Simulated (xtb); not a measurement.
# GFN-FF run of C3H6BrFSi (SMILES C=C(C)[SiH](F)Br)

What is the energy change on altering one bond length of C3H6BrFSi at GFN-FF? 

The calculation is run with xtb 6.7.1.

20 further runs of the same task are left out: 20 set aside as unsound or not needed.

## (1) The structure to begin with

C3H6BrFSi: 12 atoms, total charge 0, spin state singlet. SMILES: `C=C(C)[SiH](F)Br`. The shape is that of a GFN2-xTB optimisation. This is one conformer, not always the lowest.

Bond lengths: C1–C2 1.329 Å, C2–C3 1.504 Å, C2–Si4 1.879 Å, Si4–F5 1.606 Å, Si4–Br6 2.204 Å, C1–H7 1.079 Å, C1–H8 1.078 Å, C3–H9 1.089 Å, C3–H10 1.087 Å, C3–H11 1.089 Å, Si4–H12 1.445 Å. Some angles: C1–C2–C3 120.9°, C1–C2–Si4 120.3°, C3–C2–Si4 118.8°, C2–Si4–F5 109.5°, C2–Si4–Br6 110.8°, F5–Si4–Br6 104.1°, C2–C1–H7 121.7°, C2–C1–H8 122.4°, C2–C3–H9 110.2°, C2–C3–H10 111.9°.

## (2) Energy and forces at GFN-FF

File coord:

```
$coord angs
    -0.7772100    -1.3609100     0.0913500  C
     0.0153000    -0.2945900     0.0648200  C
     1.4121600    -0.3567800     0.6183600  C
    -0.5930800     1.3194700    -0.6798900  Si
    -1.0521600     1.0703800    -2.1986400  F
    -2.4299800     2.0022000     0.3293000  Br
    -0.4457300    -2.3041800     0.4975900  H
    -1.7845200    -1.3413400    -0.2913300  H
     1.3872800    -0.6245700     1.6739000  H
     1.9312000     0.5931000     0.5184200  H
     1.9898600    -1.1186300     0.0972400  H
     0.3468800     2.4158400    -0.7211300  H
$end
```

Started as:

```console
$ xtb coord --grad --gfnff > coord.out
```

Standard output:

```text
* xtb version 6.7.1
   ID    Z sym.   atoms
    1    6 C      1-3
    2   14 Si     4
    3    9 F      5
    4   35 Br     6
    5    1 H      7-12

           -------------------------------------------------
          |                Calculation Setup                |
           -------------------------------------------------

          program call               : xtb coord --grad --gfnff
          coordinate file            : coord
          omp threads                :                     1

          ==================== Thresholds ====================
          CN  :   150.00000
          rep :   500.00000
          disp:  2500.00000
          HB1 :   250.00000
          HB2 :   450.00000

          Pauling EN used:
          Z : 1  EN :  2.20
          Z : 6  EN :  2.55
          Z : 9  EN :  3.98
          Z :14  EN :  1.90
          Z :35  EN :  2.96
          electric field strengths (au): 0.000

           -------------------------------------------------
          |           Force Field Initialization            |
           -------------------------------------------------

          distances ...
          ----------------------------------------
          generating topology and atomic info file ...
          pair mat ...
          computing topology distances matrix with Floyd-Warshall algo ...
          making topology EEQ charges ...
          #fragments for EEQ constrain: 1
          ----------------------------------------
          generating topology and atomic info file ...
          pair mat ...
          computing topology distances matrix with Floyd-Warshall algo ...
          making topology EEQ charges ...
          #fragments for EEQ constrain: 1
          rings ...
          # BATM   74
          # H in HB   3

  atom   neighbors  erfCN metchar sp-hybrid imet pi  qest     coordinates
    1  C       3    2.82   0.00         2    0    1  -0.051   -1.468714   -2.571747    0.172626
    2  C       3    2.78   0.00         2    0    1  -0.030    0.028913   -0.556694    0.122492
    3  C       4    3.50   0.00         3    0    0  -0.058    2.668596   -0.674216    1.168531
    4  Si      4    3.50   0.04         3    0    0   0.282   -1.120759    2.493437   -1.284806
    5  F       1    0.98   0.00         0    0    0  -0.341   -1.988294    2.022725   -4.154827
    6  Br      1    0.98   0.00         0    0    0  -0.090   -4.591997    3.783610    0.622287
    7  H       1    0.97   0.00         0    0    0   0.058   -0.842308   -4.354269    0.940309
    8  H       1    0.97   0.00         0    0    0   0.058   -3.372254   -2.534765   -0.550534
    9  H       1    0.97   0.00         0    0    0   0.054    2.621579   -1.180266    3.163213
   10  H       1    0.97   0.00         0    0    0   0.054    3.649439    1.120797    0.979672
   11  H       1    0.97   0.00         0    0    0   0.054    3.760290   -2.113904    0.183757
   12  H       1    0.96   0.01         0    0    0   0.011    0.655508    4.565276   -1.362738

          #atoms :   12
          #bonds :   11
          #angl  :   18
          #tors  :   18
          #nmol  :   1
          #optfrag :   1
           -------------------------------------------------
          |                   G F N - F F                   |
          |          A general generic force-field          |
          |                  Version 1.0.3                  |
           -------------------------------------------------
          Number of HB bonds (bound hydrogen)     138
          Number of HB bonds (unbound hydrogen)   42
          Number of XB bonds                      0

 E+G (total)                   0 d,  0 h,  0 min,  0.000 sec
 distance/D3 list               ...        0 min,  0.000 sec (  0.846%)
 non bonded repulsion           ...        0 min,  0.000 sec ( 14.405%)
 dCN                            ...        0 min,  0.000 sec (  3.082%)
 EEQ energy and q               ...        0 min,  0.000 sec ( 12.743%)
 D3                             ...        0 min,  0.000 sec (  9.824%)
 EEQ gradient                   ...        0 min,  0.000 sec (  2.651%)
 bonds                          ...        0 min,  0.000 sec (  7.284%)
 bend and torsion               ...        0 min,  0.000 sec ( 12.289%)
 bonded ATM                     ...        0 min,  0.000 sec (  7.864%)
 HB/XB (incl list setup)        ...        0 min,  0.000 sec ( 19.641%)

         :::::::::::::::::::::::::::::::::::::::::::::::::::::
         ::                     SUMMARY                     ::
         :::::::::::::::::::::::::::::::::::::::::::::::::::::
         :: total energy              -1.630082187355 Eh    ::
         :: gradient norm              0.029911040537 Eh/a0 ::
         ::.................................................::
         :: bond energy               -1.689130457721 Eh    ::
         :: angle energy               0.011073750789 Eh    ::
         :: torsion energy             0.000285781376 Eh    ::
         :: repulsion energy           0.092011194836 Eh    ::
         :: electrostat energy        -0.036754080257 Eh    ::
         :: dispersion energy         -0.006947764206 Eh    ::
         :: HB energy                 -0.000002502022 Eh    ::
         :: XB energy                  0.000000000000 Eh    ::
         :: bonded atm energy         -0.000618110149 Eh    ::
         :: external energy            0.000000000000 Eh    ::
         :: add. restraining           0.000000000000 Eh    ::
         :: total charge               0.000000000000 e     ::
         :::::::::::::::::::::::::::::::::::::::::::::::::::::

           -------------------------------------------------
          |                Property Printout                |
           -------------------------------------------------

molecular dipole:
                 x           y           z       tot (Debye)
 q only:        0.897      -0.597       1.035       3.798

           -------------------------------------------------
          | TOTAL ENERGY               -1.630082187355 Eh   |
          | GRADIENT NORM               0.029911040537 Eh/α |
           -------------------------------------------------
########################################################################
[WARNING] Runtime exception occurred
-1- gfnff_setup: Could not read topology file.
########################################################################

------------------------------------------------------------------------
------------------------------------------------------------------------
 total:
 * wall-time:     0 d,  0 h,  0 min,  0.002 sec
 *  cpu-time:     0 d,  0 h,  0 min,  0.002 sec
 * ratio c/w:     0.999 speedup
 SCF:
 * wall-time:     0 d,  0 h,  0 min,  0.000 sec
 *  cpu-time:     0 d,  0 h,  0 min,  0.000 sec
 * ratio c/w:     1.001 speedup
```

Standard error:

```text
normal termination of xtb
```

Wall time 0.013 s (1 thread of AMD EPYC 9R45 (Zen 5), shared host).

## (3) The distorted shape at the same level

File struc.xyz:

```xyz
12

C     -0.89611    -1.52089     0.09533
C      0.01530    -0.29459     0.06482
C      1.41216    -0.35678     0.61836
Si    -0.59308     1.31947    -0.67989
F     -1.05216     1.07038    -2.19864
Br    -2.42998     2.00220     0.32930
H     -0.56463    -2.46416     0.50157
H     -1.90342    -1.50132    -0.28735
H      1.38728    -0.62457     1.67390
H      1.93120     0.59310     0.51842
H      1.98986    -1.11863     0.09724
H      0.34688     2.41584    -0.72113
```

Started as:

```console
$ xtb struc.xyz --gff --chrg 0 --grad > out.txt
```

Standard output:

```text
* xtb version 6.7.1
   ID    Z sym.   atoms
    1    6 C      1-3
    2   14 Si     4
    3    9 F      5
    4   35 Br     6
    5    1 H      7-12

           -------------------------------------------------
          |                Calculation Setup                |
           -------------------------------------------------

          program call               : xtb struc.xyz --gff --chrg 0 --grad
          coordinate file            : struc.xyz
          omp threads                :                     1

          ==================== Thresholds ====================
          CN  :   150.00000
          rep :   500.00000
          disp:  2500.00000
          HB1 :   250.00000
          HB2 :   450.00000

          Pauling EN used:
          Z : 1  EN :  2.20
          Z : 6  EN :  2.55
          Z : 9  EN :  3.98
          Z :14  EN :  1.90
          Z :35  EN :  2.96
          electric field strengths (au): 0.000

           -------------------------------------------------
          |           Force Field Initialization            |
           -------------------------------------------------

          distances ...
          ----------------------------------------
          generating topology and atomic info file ...
          pair mat ...
          computing topology distances matrix with Floyd-Warshall algo ...
          making topology EEQ charges ...
          #fragments for EEQ constrain: 1
          ----------------------------------------
          generating topology and atomic info file ...
          pair mat ...
          computing topology distances matrix with Floyd-Warshall algo ...
          making topology EEQ charges ...
          #fragments for EEQ constrain: 1
          rings ...
          # BATM   74
          # H in HB   3

  atom   neighbors  erfCN metchar sp-hybrid imet pi  qest     coordinates
    1  C       3    2.78   0.00         2    0    1  -0.051   -1.693402   -2.874066    0.180148
    2  C       3    2.77   0.00         2    0    1  -0.030    0.028913   -0.556694    0.122492
    3  C       4    3.49   0.00         3    0    0  -0.058    2.668596   -0.674216    1.168531
    4  Si      4    3.49   0.03         3    0    0   0.282   -1.120759    2.493437   -1.284806
    5  F       1    0.98   0.00         0    0    0  -0.341   -1.988294    2.022725   -4.154827
    6  Br      1    0.98   0.00         0    0    0  -0.090   -4.591997    3.783610    0.622287
    7  H       1    0.97   0.00         0    0    0   0.058   -1.066996   -4.656588    0.947830
    8  H       1    0.97   0.00         0    0    0   0.058   -3.596943   -2.837084   -0.543013
    9  H       1    0.97   0.00         0    0    0   0.054    2.621579   -1.180266    3.163213
   10  H       1    0.97   0.00         0    0    0   0.054    3.649439    1.120797    0.979672
   11  H       1    0.97   0.00         0    0    0   0.054    3.760290   -2.113904    0.183757
   12  H       1    0.96   0.01         0    0    0   0.011    0.655508    4.565276   -1.362738

          #atoms :   12
          #bonds :   11
          #angl  :   18
          #tors  :   18
          #nmol  :   1
          #optfrag :   1
           -------------------------------------------------
          |                   G F N - F F                   |
          |          A general generic force-field          |
          |                  Version 1.0.3                  |
           -------------------------------------------------
          Number of HB bonds (bound hydrogen)     138
          Number of HB bonds (unbound hydrogen)   42
          Number of XB bonds                      0

 E+G (total)                   0 d,  0 h,  0 min,  0.000 sec
 distance/D3 list               ...        0 min,  0.000 sec (  0.852%)
 non bonded repulsion           ...        0 min,  0.000 sec ( 15.762%)
 dCN                            ...        0 min,  0.000 sec (  3.172%)
 EEQ energy and q               ...        0 min,  0.000 sec ( 10.559%)
 D3                             ...        0 min,  0.000 sec ( 10.700%)
 EEQ gradient                   ...        0 min,  0.000 sec (  2.868%)
 bonds                          ...        0 min,  0.000 sec (  7.506%)
 bend and torsion               ...        0 min,  0.000 sec ( 13.746%)
 bonded ATM                     ...        0 min,  0.000 sec (  7.981%)
 HB/XB (incl list setup)        ...        0 min,  0.000 sec ( 19.985%)

         :::::::::::::::::::::::::::::::::::::::::::::::::::::
         ::                     SUMMARY                     ::
         :::::::::::::::::::::::::::::::::::::::::::::::::::::
         :: total energy              -1.596046837297 Eh    ::
         :: gradient norm              0.185712710854 Eh/a0 ::
         ::.................................................::
         :: bond energy               -1.640170221876 Eh    ::
         :: angle energy               0.011042884141 Eh    ::
         :: torsion energy             0.000283288666 Eh    ::
         :: repulsion energy           0.076749053946 Eh    ::
         :: electrostat energy        -0.036780043667 Eh    ::
         :: dispersion energy         -0.006853762474 Eh    ::
         :: HB energy                 -0.000002051537 Eh    ::
         :: XB energy                  0.000000000000 Eh    ::
         :: bonded atm energy         -0.000315984497 Eh    ::
         :: external energy            0.000000000000 Eh    ::
         :: add. restraining           0.000000000000 Eh    ::
         :: total charge               0.000000000000 e     ::
         :::::::::::::::::::::::::::::::::::::::::::::::::::::

           -------------------------------------------------
          |                Property Printout                |
           -------------------------------------------------

molecular dipole:
                 x           y           z       tot (Debye)
 q only:        0.882      -0.617       1.036       3.797

           -------------------------------------------------
          | TOTAL ENERGY               -1.596046837297 Eh   |
          | GRADIENT NORM               0.185712710854 Eh/α |
           -------------------------------------------------
########################################################################
[WARNING] Runtime exception occurred
-1- gfnff_setup: Could not read topology file.
########################################################################

------------------------------------------------------------------------
------------------------------------------------------------------------
 total:
 * wall-time:     0 d,  0 h,  0 min,  0.002 sec
 *  cpu-time:     0 d,  0 h,  0 min,  0.002 sec
 * ratio c/w:     0.999 speedup
 SCF:
 * wall-time:     0 d,  0 h,  0 min,  0.000 sec
 *  cpu-time:     0 d,  0 h,  0 min,  0.000 sec
 * ratio c/w:     1.001 speedup
```

Standard error:

```text
normal termination of xtb
```

It took 0.017 s on 1 thread of AMD EPYC 9R45 (Zen 5), shared host.

## (4) Summary of results

Level: GFN-FF.

```
                                                         quantity          value
                      first shape: steric energy (arbitrary zero)    -1.63008 Eh
                 first shape: dipole moment (from atomic charges)         3.80 D
                                   first shape: dispersion energy  -18.24 kJ/mol
                            first shape: largest force on an atom     0.881 eV/Å
                  distorted shape: steric energy (arbitrary zero)    -1.59605 Eh
             distorted shape: dipole moment (from atomic charges)         3.80 D
                               distorted shape: dispersion energy  -17.99 kJ/mol
                        distorted shape: largest force on an atom     6.791 eV/Å
energy change with the C1–C2 bond stretched from 1.329 to 1.528 Å       0.926 eV
```

With the C1–C2 bond stretched from 1.329 to 1.528 Å the energy rises by 0.93 eV (21.4 kcal/mol). The first shape isn't relaxed at this level, so the change isn't measured from a minimum. The largest force (first shape) is 0.88 eV/Å: the shape isn't a stationary point for this species at this level.
